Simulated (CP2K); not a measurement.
**SiHClF2 (SMILES F[SiH](F)Cl) at PBE/TZV2P-MOLOPT-PBE-GTH (core potential)**

What is the vertical ionisation energy of SiHClF2 at PBE/TZV2P-MOLOPT-PBE-GTH (core potential)? 

The results are computed with CP2K 2026.2.

1 further run of the same task is left out (set aside as unsound or not needed).

### 1 The system as given

SiHClF2: 5 atoms, total charge 0, spin state singlet. As SMILES, `F[SiH](F)Cl`. The coordinates come from a PBE0-D4/def2-TZVP relaxation.

Bond lengths: F1–Si2 1.577 Å, Si2–F3 1.577 Å, Si2–Cl4 2.018 Å, Si2–H5 1.465 Å. Angles: F1–Si2–F3 107.6°, F1–Si2–Cl4 109.0°, F3–Si2–Cl4 109.0°, F1–Si2–H5 109.8°, F3–Si2–H5 109.8°, Cl4–Si2–H5 111.5°.

### 2 A single-point energy at PBE/TZV2P-MOLOPT-PBE-GTH (core potential)

Input file run.inp:

```
&GLOBAL
  PROJECT run
  RUN_TYPE ENERGY
  PRINT_LEVEL MEDIUM
&END GLOBAL
&FORCE_EVAL
  METHOD QUICKSTEP
  &DFT
    BASIS_SET_FILE_NAME BASIS_MOLOPT_UZH
    POTENTIAL_FILE_NAME POTENTIAL_UZH
    CHARGE 0
    MULTIPLICITY 1
    &QS
      METHOD GPW
      EPS_DEFAULT 1.0E-10
    &END QS
    &MGRID
      CUTOFF 400
      REL_CUTOFF 50
      NGRIDS 4
    &END MGRID
    &POISSON
      PERIODIC NONE
      POISSON_SOLVER MULTIPOLE
    &END POISSON
    ! SCF settings
    &SCF
      SCF_GUESS ATOMIC
      EPS_SCF 1.0E-06
      MAX_SCF 30
      &OT ON
        MINIMIZER DIIS
        PRECONDITIONER FULL_ALL
      &END OT
      &OUTER_SCF
        EPS_SCF 1.0E-06
        MAX_SCF 5
      &END OUTER_SCF
    &END SCF
    ! exchange and correlation
    &XC
      &XC_FUNCTIONAL PBE
      &END XC_FUNCTIONAL
    &END XC
    &PRINT
      &MOMENTS
        PERIODIC F
        REFERENCE COM
        MAX_MOMENT 1
      &END MOMENTS
      &MO_CUBES
        NLUMO 5
        NHOMO -1
        WRITE_CUBE F
      &END MO_CUBES
      &HIRSHFELD OFF
      &END HIRSHFELD
    &END PRINT
  &END DFT
  &SUBSYS
    ! vacuum box
    &CELL
      ABC [angstrom] 9.6 9.2 9.8
      PERIODIC NONE
    &END CELL
    &COORD
      SCALED T
      F    0.44758854   0.38295652   0.64395918
      Si   0.49295312   0.45047826   0.50290816
      F    0.47947396   0.62080435   0.51502041
      Cl   0.36239062   0.37919565   0.35604082
      H    0.63760938   0.41104348   0.47311224
    &END COORD
    &KIND F
      BASIS_SET TZV2P-MOLOPT-PBE-GTH-q7
      POTENTIAL GTH-PBE-q7
    &END KIND
    &KIND Si
      BASIS_SET TZV2P-MOLOPT-PBE-GTH-q4
      POTENTIAL GTH-PBE-q4
    &END KIND
    &KIND Cl
      BASIS_SET TZV2P-MOLOPT-PBE-GTH-q7
      POTENTIAL GTH-PBE-q7
    &END KIND
    &KIND H
      BASIS_SET TZV2P-MOLOPT-PBE-GTH-q1
      POTENTIAL GTH-PBE-q1
    &END KIND
  &END SUBSYS
&END FORCE_EVAL
```

Launch:

```
OMP_NUM_THREADS=1 cp2k.psmp -i run.inp -o run.out
```

The program printed:

```text
CP2K| version string:                                       CP2K version 2026.2
[...]
 GLOBAL| Method name                                                        CP2K
[...]
 GLOBAL| Run type                                                         ENERGY
[...]
 DFT| Spin restricted Kohn-Sham (RKS) calculation                            RKS
 DFT| Multiplicity                                                             1
[...]
 DFT| Charge                                                                   0
[...]
 FUNCTIONAL| PBE:
 QS| Method:                                                                 GPW
[...]
 QS| Density cutoff [a.u.]:                                                200.0
[...]
 QS| Relative density cutoff [a.u.]:                                        25.0
[...]
                             - Atoms:                                          5
[...]
                             - Spherical basis functions:                    130
[...]
 Number of electrons:                                                         26
[...]
     1 OT DIIS     0.15E+00    1.7     0.12991377       -65.7289595594 -6.57E+01
[...]
     4 OT DIIS     0.15E+00    1.6     0.00000020       -68.1610632821 -2.08E-09
  *** SCF run converged in     4 steps ***
[...]
  Overlap energy of the core charge distribution:               0.00000003848380
  Self energy of the core charge distribution:               -174.07293541683777
  Core Hamiltonian energy:                                     46.87183289690369
  Hartree energy:                                              72.93934404783781
  Exchange-correlation energy:                                -13.89930484852640
  Total energy:                                               -68.16106328213887
[...]
                     Mulliken Population Analysis
 #  Atom  Element  Kind  Atomic population                           Net charge
       1     F        1          7.328456                             -0.328456
       2     Si       2          3.033088                              0.966912
       3     F        1          7.328205                             -0.328205
       4     Cl       3          7.245561                             -0.245561
       5     H        4          1.064690                             -0.064690
 # Total charge                             26.000000                  0.000000
[...]
  Dipole moment [Debye]
    X=  0.9068733E+00 Y= -0.4361598E+00 Z= -0.5424181E+00  Total=      1.1431850
[...]
 WARNING : did not converge in ot_eigensolver
 number of iterations          299  exceeded maximum
 current gradient / target gradient   4.7134497584067411E-004  /    1.0000000000000001E-005
[...]
 HOMO - LUMO gap [eV] :    8.187617
 ENERGY| Total FORCE_EVAL ( QS ) energy [hartree]            -68.161063282138869
[...]
```

It took 62 s on 1 thread of Intel Xeon Platinum 8223CL at 3.00GHz (Skylake/Cascade Lake), shared host; peak memory 0.82 GiB.

### 3 The doublet cation at the same level

Input file calc.inp:

```
&GLOBAL
 PROJECT calc
 RUN_TYPE ENERGY
 PRINT_LEVEL MEDIUM
&END GLOBAL
&FORCE_EVAL
 METHOD QS
 &DFT
  BASIS_SET_FILE_NAME BASIS_MOLOPT_UZH
  POTENTIAL_FILE_NAME POTENTIAL_UZH
  CHARGE 1
  MULTIPLICITY 2
  LSD T
  # Quickstep
  &QS
   METHOD GPW
   EPS_DEFAULT 1.0E-10
  &END QS
  &MGRID
   CUTOFF 400
   REL_CUTOFF 50
   NGRIDS 4
  &END MGRID
  &POISSON
   PERIODIC NONE
   POISSON_SOLVER MULTIPOLE
  &END POISSON
  &SCF
   SCF_GUESS ATOMIC
   EPS_SCF 1.0E-06
   MAX_SCF 50
   &OT ON
    MINIMIZER DIIS
    PRECONDITIONER FULL_ALL
   &END OT
   &OUTER_SCF
    EPS_SCF 1.0E-06
    MAX_SCF 5
   &END OUTER_SCF
  &END SCF
  # functional
  &XC
   &XC_FUNCTIONAL PBE
   &END XC_FUNCTIONAL
  &END XC
  # extra output
  &PRINT
   &MOMENTS
    PERIODIC F
    REFERENCE COM
    MAX_MOMENT 1
   &END MOMENTS
   &MO_CUBES
    NLUMO 5
    NHOMO -1
    WRITE_CUBE F
   &END MO_CUBES
   &HIRSHFELD OFF
   &END HIRSHFELD
  &END PRINT
 &END DFT
 # structure
 &SUBSYS
  &CELL
   ABC [angstrom] 9.6 9.2 9.8
   PERIODIC NONE
  &END CELL
  &COORD
   F      4.296850     3.523200     6.310800
   Si     4.732350     4.144400     4.928500
   F      4.602950     5.711400     5.047200
   Cl     3.478950     3.488600     3.489200
   H      6.121050     3.781600     4.636500
  &END COORD
  &KIND F
   BASIS_SET TZV2P-MOLOPT-PBE-GTH-q7
   POTENTIAL GTH-PBE-q7
  &END KIND
  &KIND Si
   BASIS_SET TZV2P-MOLOPT-PBE-GTH-q4
   POTENTIAL GTH-PBE-q4
  &END KIND
  &KIND Cl
   BASIS_SET TZV2P-MOLOPT-PBE-GTH-q7
   POTENTIAL GTH-PBE-q7
  &END KIND
  &KIND H
   BASIS_SET TZV2P-MOLOPT-PBE-GTH-q1
   POTENTIAL GTH-PBE-q1
  &END KIND
 &END SUBSYS
&END FORCE_EVAL
```

Launch:

```
OMP_NUM_THREADS=1 cp2k.psmp -i calc.inp > calc.out 2>&1
```

The program printed:

```text
CP2K| version string:                                       CP2K version 2026.2
[...]
 GLOBAL| Method name                                                        CP2K
[...]
 GLOBAL| Run type                                                         ENERGY
[...]
 DFT| Spin unrestricted (spin-polarized) Kohn-Sham calculation               UKS
 DFT| Multiplicity                                                             2
[...]
 DFT| Charge                                                                   1
[...]
 FUNCTIONAL| PBE:
 QS| Method:                                                                 GPW
[...]
 QS| Density cutoff [a.u.]:                                                200.0
[...]
 QS| Relative density cutoff [a.u.]:                                        25.0
[...]
                             - Atoms:                                          5
[...]
                             - Spherical basis functions:                    130
[...]
 Number of electrons:                                                         13
[...]
     1 OT DIIS     0.15E+00    2.9     0.06976915       -65.3890157201 -6.54E+01
[...]
     4 OT DIIS     0.15E+00    3.0     0.00000094       -67.7121260279 -1.42E-09
  *** SCF run converged in     4 steps ***
[...]
  Overlap energy of the core charge distribution:               0.00000003848383
  Self energy of the core charge distribution:               -174.07293541683777
  Core Hamiltonian energy:                                     46.48513579686147
  Hartree energy:                                              73.41801248506063
  Exchange-correlation energy:                                -13.54233893149734
  Total energy:                                               -67.71212602792919
[...]
                     Mulliken Population Analysis
 #  Atom  Element  Kind  Atomic population (alpha,beta) Net charge  Spin moment
       1     F        1         3.645949     3.582478    -0.228427     0.063471
       2     Si       2         1.494432     1.435712     1.069856     0.058720
       3     F        1         3.644959     3.582732    -0.227691     0.062227
       4     Cl       3         3.664813     3.063229     0.271958     0.601583
       5     H        4         0.549847     0.335849     0.114304     0.213998
 # Total charge and spin       13.000000    12.000000     1.000000     1.000000
[...]
  Dipole moment [Debye]
    X=  0.1389242E+01 Y= -0.1659696E+01 Z= -0.2525899E+01  Total=      3.3263720
[...]
 WARNING : did not converge in ot_eigensolver
 number of iterations          299  exceeded maximum
 current gradient / target gradient   2.6860336660588103E-005  /    1.0000000000000001E-005
[...]
 WARNING : did not converge in ot_eigensolver
 number of iterations          299  exceeded maximum
 current gradient / target gradient   2.0748878391434802E-004  /    1.0000000000000001E-005
[...]
 HOMO - LUMO gap [eV] :    0.150438
 ENERGY| Total FORCE_EVAL ( QS ) energy [hartree]            -67.712126027929187
[...]
```

Run time: 2.8 min. Hardware: 1 thread of Intel Xeon Platinum 8223CL at 3.00GHz (Skylake/Cascade Lake), shared host; peak memory 1 GiB.

### 4 What came out

At PBE/TZV2P-MOLOPT-PBE-GTH (core potential):

```
                                          quantity         value
                     singlet SiHClF2: total energy  -68.16106 Eh
                    singlet SiHClF2: dipole moment        1.14 D
                      singlet SiHClF2: HOMO energy      -8.58 eV
                      singlet SiHClF2: LUMO energy      -0.39 eV
                    singlet SiHClF2: HOMO–LUMO gap       8.19 eV
                      doublet cation: total energy  -67.71213 Eh
doublet cation: HOMO energy (highest over α and β)     -15.87 eV
 doublet cation: LUMO energy (lowest over α and β)     -15.72 eV
                              doublet cation: ⟨S²⟩         0.754
vertical ionisation energy (to the doublet cation)     12.216 eV
```

In words: The vertical ionisation energy comes to 12.22 eV (1179 kJ/mol). −ε(HOMO) before ionisation, 8.58 eV, is 3.64 eV below this ionisation energy.
